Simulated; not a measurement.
# Li3SeF: from a guess to a relaxed structure, part 3 of 3

Aim: relax a trial structure of Li3SeF and see where it ends.

DFT PBE, scalar-relativistic, plane waves, PAW.

## (4) Changed: mixing.algorithm broyden, mixing.beta 0.3, mixing.ndim 8

Input file input.yaml:

```yaml
crystal:
  lattice:
    - [6.416455001, 0.0, 0.0]
    - [0.0, 6.416455001, 0.0]
    - [0.0, 0.0, 4.4714680553]
  atoms:
    - { symbol: Li, position: [0.8571745284, 0.3571745284, 0.0] }
    - { symbol: Li, position: [0.6428254716, 0.8571745284, 0.0] }
    - { symbol: Li, position: [0.5, 0.5, 0.5] }
    - { symbol: Li, position: [0.1428254716, 0.6428254716, 0.0] }
    - { symbol: Li, position: [0.3571745284, 0.1428254716, 0.0] }
    - { symbol: Li, position: [0.0, 0.0, 0.5] }
    - { symbol: Se, position: [0.5, 0.5, 0.0] }
    - { symbol: Se, position: [0.0, 0.0, 0.0] }
    - { symbol: F, position: [0.0, 0.5, 0.5] }
    - { symbol: F, position: [0.5, 0.0, 0.5] }
basis:
  ecutwfc: 420
kpoints:
  mp_grid: { grid: [4, 4, 6] }
hamiltonian:
  xc: pbe
scf:
  occupations: { method: gaussian, width: 0.02 }
  mixing: { algorithm: broyden, beta: 0.3, ndim: 8 }
output:
  forces: true
  eigenvalues: true
  stress: true
```

Launch:

```console
> dft run input.yaml --threads 1 --pin off --max-ram 2560MiB --backend cpu --events-out ev --progress --plain --runs-dir out
```

What it wrote, shortened:

```text
Warning: RAYON_NUM_THREADS=1 ignored (pool sized by the plan → 1); use --threads N
[...]
Pseudopotentials: kind: paw
Pseudopotential: Li, paw, valence charge 3, recommended cutoff 420 eV (normal), Li.paw
Pseudopotential: Se, paw, valence charge 16, recommended cutoff 420 eV (normal), Se.paw
Pseudopotential: F, paw, valence charge 7, recommended cutoff 420 eV (normal), F.paw
Functional definition: PBE
[...]
Crystal: 10 atoms, lattice volume = 184.094 Å³
[...]
  atom   5  Li    -0.00040130     0.00040130     0.00000000
  atom   6  Li    -0.00000000     0.00000000     0.00000000
  atom   7  Se     0.00000000     0.00000000     0.00000000
  atom   8  Se     0.00000000    -0.00000000     0.00000000
[...]
--- Stress (GPa, compression-positive) ---
       -0.017594       0.000000       0.000000
        0.000000      -0.017594       0.000000
        0.000000       0.000000      -0.008058
  P = ⅓ Tr σ = -0.0144 GPa (-0.144 kbar)
--- Band table (eV; the first three rows and the last of 24) ---
[...]
```

It took 8.5 s on 1 thread of Intel Xeon at 2.60GHz (Ice Lake), shared host; peak memory 0.5 GiB.

```tsv
run	ending	energy change	pressure (GPa)	gap (eV)	force (eV/Å)	cycles	time
step 3	converged	0	0.0	3.75	0.00	-	1.7 min
variant	converged	0.0 meV/atom	0.0	3.75	0.00	9	8.5 s
```

With the changed mixing the energy agrees within 0.5 meV/atom.

## (5) Relaxation repeated from the relaxed cell

Input file input.yaml:

```yaml
crystal:
  lattice:
    - [6.416455001, 0.0, 0.0]
    - [0.0, 6.416455001, 0.0]
    - [0.0, 0.0, 4.4714680553]
  atoms:
    - { symbol: Li, position: [0.8571745284, 0.3571745284, 0.0] }
    - { symbol: Li, position: [0.6428254716, 0.8571745284, 0.0] }
    - { symbol: Li, position: [0.5, 0.5, 0.5] }
    - { symbol: Li, position: [0.1428254716, 0.6428254716, 0.0] }
    - { symbol: Li, position: [0.3571745284, 0.1428254716, 0.0] }
    - { symbol: Li, position: [0.0, 0.0, 0.5] }
    - { symbol: Se, position: [0.5, 0.5, 0.0] }
    - { symbol: Se, position: [0.0, 0.0, 0.0] }
    - { symbol: F, position: [0.0, 0.5, 0.5] }
    - { symbol: F, position: [0.5, 0.0, 0.5] }
basis:
  ecutwfc: 420
kpoints:
  mp_grid: { grid: [4, 4, 6] }
hamiltonian:
  xc: pbe
scf:
  occupations: { method: gaussian, width: 0.02 }
output:
  forces: true
  stress: true
  eigenvalues: true
relax:
  adjacent_minimum: "off"
  f_tol: 0.01
  max_steps: 80
  cell: { stress_tol: 0.05 }
```

Launch:

```console
> dft run input.yaml --threads 1 --pin off --max-ram 2560MiB --backend cpu --events-out ev --progress --plain --runs-dir out
```

What it wrote:

```text
Warning: RAYON_NUM_THREADS=1 ignored (pool sized by the plan → 1); use --threads N
[... 10 set-up lines as earlier in the session ...]
Crystal: 10 atoms, lattice volume = 184.094 Å³
Basis set: ecut = 420 eV, 3579 PW (Γ), exchange–correlation on 90×90×60 points (8 copies of the dense FFT grid, shifted against one another)
Bands: 42, of which v1, the nominal top of the filled ones, is band 32 counted from 1 (31 counted from 0)
[... 1 set-up line as earlier in the session ...]
Space group: P4/mbm (ITA 127), of the structure as read, at distance tolerance 5.7e-5 Å
k-points: 24 of 96
[... 10 set-up lines as earlier in the session ...]
SCF iter   1: F=—  HF=-13792.468686 eV  |F-HF|=—  |Δ(HF+E_count)|=         —  Δρ=1.48e-3  dr2=7.24e-3  ethr=1.77e-3  ⟨swp⟩=7.6  Hψ=4399  notcnv=0  defer=1
preconditioner: auto → Resta (q_TF=auto, 2.288 Å⁻¹)  ε∞=3.4  [insulator: Δε(μ)=3.742 eV  Ē_g=9.292 eV  σ=0.020 eV  W_gap=1.00  n_scr=38 (ndim 8)  ℏωp=14.5 eV  f_vac=0.108  D(μ)=0.00/eV (n_scr^D=0)  ε∞_Penn≈3.4]
SCF iter   2: F=—  HF=-13792.465599 eV  |F-HF|=—  |Δ(HF+E_count)|=   3.09e-3  Δρ=7.92e-4  dr2=1.92e-3  ethr=1.13e-5  ⟨swp⟩=2.0  Hψ=1641  notcnv=0  defer=98
SCF iter   3: F=—  HF=-13792.465715 eV  |F-HF|=—  |Δ(HF+E_count)|=   1.17e-4  Δρ=4.40e-4  dr2=6.81e-4  ethr=2.99e-6  ⟨swp⟩=2.0  Hψ=1415  notcnv=0  defer=98
SCF iter   4: F=—  HF=-13792.465910 eV  |F-HF|=—  |Δ(HF+E_count)|=   1.95e-4  Δρ=1.71e-4  dr2=5.59e-5  ethr=1.06e-6  ⟨swp⟩=2.0  Hψ=1323  notcnv=0  defer=98
SCF iter   5: F=—  HF=-13792.466257 eV  |F-HF|=—  |Δ(HF+E_count)|=   3.47e-4  Δρ=3.36e-5  dr2=1.97e-6  ethr=8.73e-8  ⟨swp⟩=2.0  Hψ=1290  notcnv=0  defer=98
SCF iter   6: F=—  HF=-13792.466260 eV  |F-HF|=—  |Δ(HF+E_count)|=   3.59e-6  Δρ=9.64e-6  dr2=2.53e-7  ethr=3.08e-9  ⟨swp⟩=2.0  Hψ=1678  notcnv=0  defer=98
SCF iter   7: F=-13792.466261 eV  HF=-13792.466261 eV  |F-HF|=1.92e-8  |Δ(HF+E_count)|=   5.50e-7  Δρ=3.93e-6  dr2=4.19e-8  ethr=1.56e-10  ⟨swp⟩=8.9  Hψ=4826  notcnv=0
SCF 1 converged in 7 iterations: F = -13792.466261 eV  dr2 = 4.19e-8
relax step   1: F+E_penalty+E_count = -13792.46626103 eV  Δ(F+E_penalty+E_count) = +0.000e0 eV  max|allowed force component| = 4.038e-4 eV/Å  Δτ_max = 0.0000 Å  P = -0.014 GPa  Ω = 184.094 Å³  (7 SCF iters, dr2 threshold 1.00e-7 eV, accepted)
[... 1 set-up line as earlier in the session ...]
Initial wavefunctions: pseudopotential atomic-orbital guess (no wavefunctions were taken with the density)
iter 1 solved again at ethr=7.36e-8 eV; its pass at ethr=3.10e-3 eV (dr2=4.71e-5 eV) is discarded
SCF iter   1: F=—  HF=-13792.465953 eV  |F-HF|=—  |Δ(HF+E_count)|=         —  Δρ=4.96e-6  dr2=4.34e-8  ethr=7.36e-8  ⟨swp⟩=3.1  Hψ=6808  notcnv=0
preconditioner: auto → Resta (q_TF=auto, 2.288 Å⁻¹)  ε∞=3.4  [insulator: Δε(μ)=3.746 eV  Ē_g=9.269 eV  σ=0.020 eV  W_gap=1.00  n_scr=38 (ndim 8)  ℏωp=14.5 eV  f_vac=0.096  D(μ)=0.00/eV (n_scr^D=0)  ε∞_Penn≈3.4]
SCF iter   2: F=—  HF=-13792.466261 eV  |F-HF|=—  |Δ(HF+E_count)|=   3.08e-4  Δρ=2.26e-6  dr2=1.38e-8  ethr=6.78e-11  ⟨swp⟩=2.9  Hψ=1821  notcnv=0
SCF iter   3: F=—  HF=-13792.466261 eV  |F-HF|=—  |Δ(HF+E_count)|=   1.43e-8  Δρ=1.36e-6  dr2=6.94e-9  ethr=2.15e-11  ⟨swp⟩=2.0  Hψ=1154  notcnv=0
SCF iter   4: F=—  HF=-13792.466261 eV  |F-HF|=—  |Δ(HF+E_count)|=   1.30e-8  Δρ=1.66e-6  dr2=3.65e-9  ethr=1.08e-11  ⟨swp⟩=2.0  Hψ=1389  notcnv=0
SCF iter   5: F=-13792.466261 eV  HF=-13792.466261 eV  |F-HF|=1.60e-10  |Δ(HF+E_count)|=  4.42e-10  Δρ=2.80e-7  dr2=7.96e-11  ethr=1.00e-12  ⟨swp⟩=3.5  Hψ=4020  notcnv=0
SCF 2 converged in 5 iterations: F = -13792.466261 eV  dr2 = 7.96e-11
relax step   2: F+E_penalty+E_count = -13792.46626107 eV  Δ(F+E_penalty+E_count) = -4.271e-8 eV  max|allowed force component| = 3.862e-4 eV/Å  Δτ_max = 0.0000 Å  P = -0.014 GPa  Ω = 184.094 Å³  stress off target by 1.75e-2 GPa  SCF on the basis re-selected at this cell (its energy is not comparable with the rows above)  (5 SCF iters)
basis re-selected at this cell: Δ(F+E_penalty+E_count) = -4.271e-8 eV, ΔP = +0.000 GPa vs the last step (what re-selecting the basis moved, of the pressure what is left beyond the Pulay correction that the steps carried, after the strain that the cell walked since its last selection, with what the two solves' SCF thresholds leave and, on support functions, any second-order correction that the steps lacked; it is no measure of the basis error at this ecutwfc). This SCF's stress stands 1.75e-2 GPa from its target on what of the cell is left free (relax.cell.stress_tol is 5.00e-2 GPa) and its largest allowed force component is 3.86e-4 eV/Å (relax.f_tol is 1.00e-2 eV/Å): within both
SCF converged after 5 iterations
Free energy (F): -13792.466261 eV
Harris-Foulkes:  -13792.466261 eV  (|F-HF|=1.60e-10)
Internal energy: -13792.466261 eV  (E = F + TS)
E sigma→0 (E₀):  -13792.466261 eV
Fermi energy:    2.536794 eV
--- Per-component energies (eV) ---
  E_band       = -1522.605742
  E_kinetic    = 783.136249
  E_local      = -8127.901049  (includes V_loc(G=0)·N_el)
  E_nonlocal   = -1247.073125
  E_hartree    = 3661.183550
  E_xc         = -436.085056
  E_vxc        = -488.376812  (∫ρ·V_xc dr)
  E_paw        = -4346.453136  (= ΣΔE_a)
  E_vpaw       = 235.238746  (= ΣTr[D̂ρ^β])
  E_aug_tail   = 0.002866  (compensation charges beyond the density's cutoff)
  E_ewald      = -4079.276560
  E_smearing   = -0.000000  (= −TS)
  E_closure    = -0.000000  (closes the sum)
  Σ components = -13792.466261   (vs F -13792.466261, Δ=0.00e0)
--- Forces (eV/Å), atoms counted from 1 ---
  atom   1  Li    -0.00038623    -0.00038623     0.00000000
  atom   2  Li     0.00038623    -0.00038623     0.00000000
  atom   3  Li    -0.00000000    -0.00000000     0.00000000
  atom   4  Li     0.00038623     0.00038623     0.00000000
  atom   5  Li    -0.00038623     0.00038623     0.00000000
  atom   6  Li     0.00000000     0.00000000     0.00000000
  atom   7  Se    -0.00000000     0.00000000     0.00000000
  atom   8  Se    -0.00000000    -0.00000000     0.00000000
  atom   9  F      0.00000000     0.00000000     0.00000000
  atom  10  F      0.00000000    -0.00000000     0.00000000
  max |Σ_I F_I| component: 9.76e-19 eV/Å
--- Stress (GPa, compression-positive) ---
       -0.017501       0.000000       0.000000
        0.000000      -0.017501       0.000000
        0.000000       0.000000      -0.007834
  P = ⅓ Tr σ = -0.0143 GPa (-0.143 kbar)
--- Band table (eV; the first three rows and the last of 24) ---
  k-point 0: bands = ["-44.0149", "-44.0071", "-44.0035", "-44.0008", "-43.9998", "-43.9998", "-43.9843", "-43.9843", "-43.9843", "-43.9843", "-43.7679", "-43.7596", "-43.7527", "-43.7527", "-43.1683", "-43.1682", "-18.8165", "-18.8110", "-9.6670", "-9.5897", "-1.1599", "-1.1599", "-0.9947", "-0.7324", "-0.5989", "-0.5989", "0.1782", "0.1853", "0.3290", "0.3290", "0.6636", "0.6636", "4.4099", "4.6463", "7.4461", "7.9564", "8.7357", "8.7357", "8.8741", "9.0952", "9.0952", "9.8272"]
  k-point 1: bands = ["-44.0149", "-44.0071", "-44.0012", "-43.9998", "-43.9998", "-43.9985", "-43.9843", "-43.9843", "-43.9843", "-43.9843", "-43.7678", "-43.7596", "-43.7527", "-43.7527", "-43.1708", "-43.1708", "-18.8160", "-18.8106", "-9.6827", "-9.6066", "-1.0616", "-1.0616", "-0.9845", "-0.7946", "-0.5572", "-0.5572", "0.0634", "0.2098", "0.2512", "0.2512", "0.6540", "0.6540", "4.8019", "4.8722", "7.4532", "7.4532", "7.5958", "7.9863", "9.2602", "9.7525", "9.7525", "9.9010"]
  k-point 2: bands = ["-44.0149", "-44.0071", "-43.9998", "-43.9998", "-43.9965", "-43.9937", "-43.9843", "-43.9843", "-43.9843", "-43.9843", "-43.7676", "-43.7596", "-43.7527", "-43.7527", "-43.1759", "-43.1758", "-18.8152", "-18.8099", "-9.7138", "-9.6402", "-0.9601", "-0.9111", "-0.8051", "-0.8051", "-0.4601", "-0.4601", "-0.1531", "0.0247", "0.0247", "0.2721", "0.6327", "0.6327", "5.3763", "5.7195", "6.4861", "6.4861", "7.7976", "8.0420", "8.6876", "8.6876", "9.7761", "10.0619"]
  k-point 23: bands = ["-44.0111", "-44.0111", "-43.9998", "-43.9998", "-43.9924", "-43.9924", "-43.9843", "-43.9843", "-43.9843", "-43.9843", "-43.7690", "-43.7690", "-43.7475", "-43.7475", "-43.1784", "-43.1784", "-18.8122", "-18.8122", "-9.6939", "-9.6939", "-1.2792", "-1.2792", "-0.9465", "-0.9465", "-0.3199", "-0.3199", "0.2716", "0.2716", "0.5603", "0.5603", "0.6154", "0.6154", "4.9637", "4.9637", "6.7629", "6.7629", "7.9572", "7.9572", "8.3126", "8.3126", "9.1887", "9.1887"]
--- Relaxed structure (1 steps of the walk, 1 accepted, 1 SCFs on fresh bases) ---
  F+E_penalty+E_count = -13792.46626107 eV   max|allowed force component| = 3.862e-4 eV/Å   (the final SCF, on the basis selected at the relaxed cell)
  cell:  # Å, volume = 184.0943 Å³
    - [6.416455001, 0.0, 0.0]
    - [0.0, 6.416455001, 0.0]
    - [0.0, 0.0, 4.4714680553]
  atoms:
    - { symbol: Li, position: [0.8571745284, 0.3571745284000001, 0.0] }
    - { symbol: Li, position: [0.6428254716000001, 0.8571745284, 0.0] }
    - { symbol: Li, position: [0.5, 0.5, 0.5] }
    - { symbol: Li, position: [0.1428254716, 0.6428254716000001, 0.0] }
    - { symbol: Li, position: [0.3571745284000001, 0.1428254716, 0.0] }
    - { symbol: Li, position: [0.0, 0.0, 0.5] }
    - { symbol: Se, position: [0.5, 0.5, 0.0] }
    - { symbol: Se, position: [0.0, 0.0, 0.0] }
    - { symbol: F, position: [0.0, 0.5, 0.5] }
    - { symbol: F, position: [0.5, 0.0, 0.5] }
```

Run time: 17 s. Hardware: 1 thread of Intel Xeon at 2.60GHz (Ice Lake), shared host; peak memory 0.55 GiB.

Relaxation path:

```csv
step,energy from step 1 (eV/cell),largest force component (eV/Å),pressure (GPa),volume (Å³)
1,0.0000,0.0004,-0.01,184.09
2,0.0000,0.0004,-0.01,184.09
```

Step 1 is the start. Step 2 repeats the geometry before it on a plane-wave basis chosen anew for that cell, so its energy need not be comparable with the rows above.

|  | before | after | change |
| --- | --- | --- | --- |
| a (Å) | 6.416 | 6.416 | 0.0 % |
| b (Å) | 6.416 | 6.416 | 0.0 % |
| c (Å) | 4.471 | 4.471 | 0.0 % |
| volume (Å³/atom) | 18.41 | 18.41 | 0.0 % |
| shortest distance (Å) | 2.236 | 2.236 | 0.0 % |
| space group (0.01 Å) | P4/mbm | P4/mbm | same |

The run keeps the 16 symmetry operations of the start, so it could not have lowered the symmetry.

## (6) The same system, input altered

Changes to input.yaml since step 5:

```diff
@@ -23,11 +23,8 @@
 scf:
-  occupations: { method: gaussian, width: 0.02 }
+  occupations: { method: fermi_dirac, width: 0.3 }
+  n_extra_bands: 0
+  max_iter: 75
 output:
   forces: true
+  eigenvalues: true
   stress: true
-  eigenvalues: true
-relax:
-  adjacent_minimum: "off"
-  f_tol: 0.01
-  max_steps: 80
-  cell: { stress_tol: 0.05 }
```

Launch:

```console
> dft run input.yaml --threads 1 --pin off --max-ram 2560MiB --backend cpu --events-out ev --progress --plain --runs-dir out
```

What it wrote:

```text
Error: inconsistent input (scf.n_extra_bands, scf.occupations.method): n_bands = 32 leaves no empty band above the 32 bands per channel that the deck's 64 electrons occupy, and the occupations search for the Fermi level (a smearing at a finite width, or tetrahedra): a level found among occupied bands alone can fill a metal as an insulator; raise scf.n_extra_bands until at least 33 bands are solved (omitted, it auto-derives to 46) (see scf.n_extra_bands in the input reference)
```

It took 0.07 s on 1 thread of Intel Xeon at 2.60GHz (Ice Lake), shared host; peak memory 0.098 GiB.

## (7) Why it ended so

The run ended at the input check. It says: «inconsistent input (scf.n_extra_bands, scf.occupations.method): n_bands = 32 leaves no empty band above the 32 bands per channel that the deck's 64 electrons occupy ...»

Look at the input: scf.occupations.method is fermi_dirac; scf.occupations.width is 0.3; scf.n_extra_bands is 0. There are no spare bands for the search of the Fermi level.

Fix: delete scf.n_extra_bands (the default then holds) and set scf.occupations.method to gaussian and scf.occupations.width to 0.02.

## (8) What came out

This closing draws on all 3 parts. Changes of volume or cell count from the first structure of part 1.

```
                                                              quantity                                                                      value
                                symmetry at the end (tolerance 0.02 Å)                                               space group P4/mbm (No. 127)
                                                     conventional cell  a = 6.416 Å, b = 6.416 Å, c = 4.471 Å, α = 90.00°, β = 90.00°, γ = 90.00°
                                                                volume                                                              18.41 Å³/atom
energy over the elements (uncorrected; H, N, O, F and Cl as molecules)                                                              -1.50 eV/atom
                                                       gap on the mesh                                                                    3.75 eV
```

**Reading.** The space group P4/mbm (No. 127) is kept, and the volume per atom shrinks by 6.5 % from the first guess. It lies below the elements, which doesn't yet make it stable: competing phases were not computed in this session. No finished test with a distortion of lower symmetry is shown, so the end may be a saddle point.
